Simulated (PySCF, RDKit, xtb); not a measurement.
# Solving BSnHO, step by step

Given the formula BSnHO and nothing else, which arrangement of the atoms is the most stable in the gas at 298.15 K, and what are its properties?

Plan: many cheap relaxations first (GFN2-xTB), then density-functional screening, relaxation at PBE0-D4/def2-SVP, vibrations and a final energy. The numbers are computed, not measured.

11 further runs of the same task are left out: 1 for a faulty analytic Hessian, 1 that didn't finish, 9 set aside as unsound or not needed.

### 1 Candidates

A program enumerates the bonding patterns with one Lewis structure each (two rings at most, one unusual centre or charged pair), with their diastereomers. O–O, O–halogen and N–halogen bonds and N–N–N chains are not drawn. That gives 10 candidates.

```tsv
label	SMILES	spin
c248	[B]#[Sn][OH]	singlet
c256	[BH]1[O][Sn]1	singlet
c343	O[B]=[Sn]	triplet
c570	[B]1=[SnH][O]1	singlet
c594	[BH]=[Sn]=[O]	singlet
c679	[B+]=[SnH-]=[O]	singlet
c689	O=[B][SnH]	triplet
c864	O=[B][SnH]	singlet
c939	O[B]=[Sn]	singlet
c949	[BH]1[O][Sn]1	triplet
```

Candidates are built by distance geometry, with a force field where one applies, in up to four conformers (letters a to d). 16 starts with atoms placed at random are added, to find patterns that the rules miss.

### 2 Search with GFN2-xTB

All 31 starts are relaxed the same way. One of them, c702 (atoms placed at random), in full:

Input file start.xyz:

```xyz
4
c702
B      0.047830    -0.653830    -0.631630
O     -1.368990    -0.074770    -0.646360
Sn     0.540350     1.302930     1.155310
H     -0.791110    -0.385100     1.224330
```

On the command line:

```bash
$ xtb start.xyz --gfn 2 --opt
```

The program printed, shortened:

```text
* xtb version 6.7.1
[...]
          :  # basis functions                  19          :
[...]
          :  # electrons                        14          :
[...]
          :  Hamiltonian                  GFN2-xTB          :
[...]
          :  net charge                          0          :
          :  unpaired electrons                  0          :
[...]
   *** convergence criteria satisfied after 29 iterations ***
[...]
   *** GEOMETRY OPTIMIZATION CONVERGED AFTER 21 ITERATIONS ***
[...]
   *** convergence criteria satisfied after 3 iterations ***
[...]
         ::                     SUMMARY                     ::
         :::::::::::::::::::::::::::::::::::::::::::::::::::::
         :: total energy              -7.949059218445 Eh    ::
         :: gradient norm              0.000708371542 Eh/a0 ::
         :: HOMO-LUMO gap              2.213500869742 eV    ::
         ::.................................................::
         :: SCC energy                -8.006132079189 Eh    ::
         :: -> isotropic ES            0.038686045123 Eh    ::
         :: -> anisotropic ES          0.005254717407 Eh    ::
         :: -> anisotropic XC         -0.003785584965 Eh    ::
         :: -> dispersion             -0.001965224472 Eh    ::
         :: repulsion energy           0.057072860745 Eh    ::
         :: add. restraining           0.000000000000 Eh    ::
         :: total charge               0.000000000000 e     ::
         :::::::::::::::::::::::::::::::::::::::::::::::::::::
[...]
         7        2.0000           -0.3904562             -10.6249 (HOMO)
         8                         -0.3091116              -8.4114 (LUMO)
[...]
     #   Z          covCN         q      C6AA      α(0)
     1   5          1.690     0.298    35.697    12.591
     2   8          0.789    -0.364    21.010     6.144
     3  50          1.793     0.158   462.838    46.226
     4   1          0.892    -0.092     5.290     3.599
[...]
     #   Z sym  total        # sym  WBO       # sym  WBO       # sym  WBO
 ---------------------------------------------------------------------------
     1   5      3.345 --     2      2.353     3      0.978
     2   8      2.377 --     1      2.353
     3  50      1.965 --     1      0.978     4      0.970
     4   1      0.992 --     3      0.970
 ---------------------------------------------------------------------------
[...]
molecular dipole:
                 x           y           z       tot (Debye)
 q only:        0.641       0.601       0.721
   full:        1.127       1.099       0.649       4.328
molecular quadrupole (traceless):
[...]
          | TOTAL ENERGY               -7.949059218445 Eh   |
          | GRADIENT NORM               0.000708371542 Eh/α |
          | HOMO-LUMO GAP               2.213500869742 eV   |
           -------------------------------------------------
[...]
```

### 3 Distinct minima at GFN2-xTB

31 of the 31 relaxations converged; 21 ended on a minimum already found. 10 distinct structures remain:

```tsv
label	start	SMILES after	spin	energy (kcal/mol)	note
c905	random and drawn	O=[B][SnH]	singlet	0.0	
c921	random and drawn	[BH]1[O][Sn]1	singlet	18.0	
c920	random	[B][O][SnH] ‡	singlet	24.0	
c949b	drawn	[BH][O].[Sn] ‡	triplet	38.5	loosely bound
c689a	drawn	O=[B][SnH]	triplet	53.3	
c127	random and drawn	O[B]=[Sn]	singlet	55.8	
c343b	drawn	O[B]=[Sn]	triplet	62.1	
c527	random	[BH]=[Sn]=[O]	singlet	96.9	
c594a	drawn	[BH]=[Sn]=[O]	singlet	97.4	
c248a	drawn and random	[B]#[Sn][OH]	singlet	122.1
```

‡ marks the bonded skeleton alone, with all bonds drawn single: no Lewis structure was assigned that passes a check against the bond lengths.

GFN2-xTB has no spin polarisation, so it can't rank spin states and is rough for open shells.

### 4 Screening with a density functional

A choice of the minima (the low ones first, few conformers of a pattern, up to a cap) and the lowest that fell apart get a single point at r2SCAN-D4/def2-SVP on the tight-binding geometry, and one at HF/STO-3G for comparison. The lowest singlets are also tried as triplets at the same geometry (label ending in t). The first, c905:

Input file run.py:

```python
from pyscf import gto, dft

mol = gto.M(
    atom='''
B        0.059608       0.158870       0.958724
O        0.487459       0.332038       2.056603
Sn      -0.862080      -0.024066      -1.174900
H       -0.041857      -1.601841      -1.397067
''',
    ecp={'Sn': 'def2-svp'},
    verbose=3,
    max_memory=3720,
    charge=0,
    basis='def2-svp',
)

mf = dft.RKS(mol)
mf.xc = 'r2scan'
mf = mf.density_fit(auxbasis='def2-universal-jkfit')
mf.max_cycle = 100
mf.disp = 'd4'
mf.conv_tol = 1e-09
mf.grids.level = 3
mf.kernel()
if not mf.converged:
    mf = mf.newton().run(mf.mo_coeff, mf.mo_occ)

etot = mf.e_tot
print('E(%s) = %.9f' % ('R2SCAN', etot))
```

On the command line:

```bash
$ OMP_NUM_THREADS=2 python run.py
```

The program printed:

```text
converged SCF energy = -314.932291887256
E(R2SCAN) = -314.932291887
```

Wall time 6.3 s (2 threads of Arm Neoverse N1, shared host); peak memory 0.28 GiB.

Relative energies in kcal/mol, each column from its lowest structure that stays in one piece:

```tsv
label	SMILES	spin	GFN2-xTB	HF/STO-3G	r2SCAN-D4/def2-SVP
c905	O=[B][SnH]	singlet	0.0	0.0	0.0
c921	[BH]1[O][Sn]1	singlet	18.0	19.6	3.5
c949b	[BH][O].[Sn] ‡	triplet	38.5	34.3	8.9
c921t	[BH]1[O][Sn]1	triplet	–	–	16.5
c905t	O=[B][SnH]	triplet	–	–	31.5
c920	[B][O][SnH] ‡	singlet	24.0	49.7	31.8
c920t	[B][O][SnH] ‡	triplet	–	–	63.7
```

‡ marks the bonded skeleton alone, with all bonds drawn single: no Lewis structure was assigned that passes a check against the bond lengths.

[end of part 1 of 2]
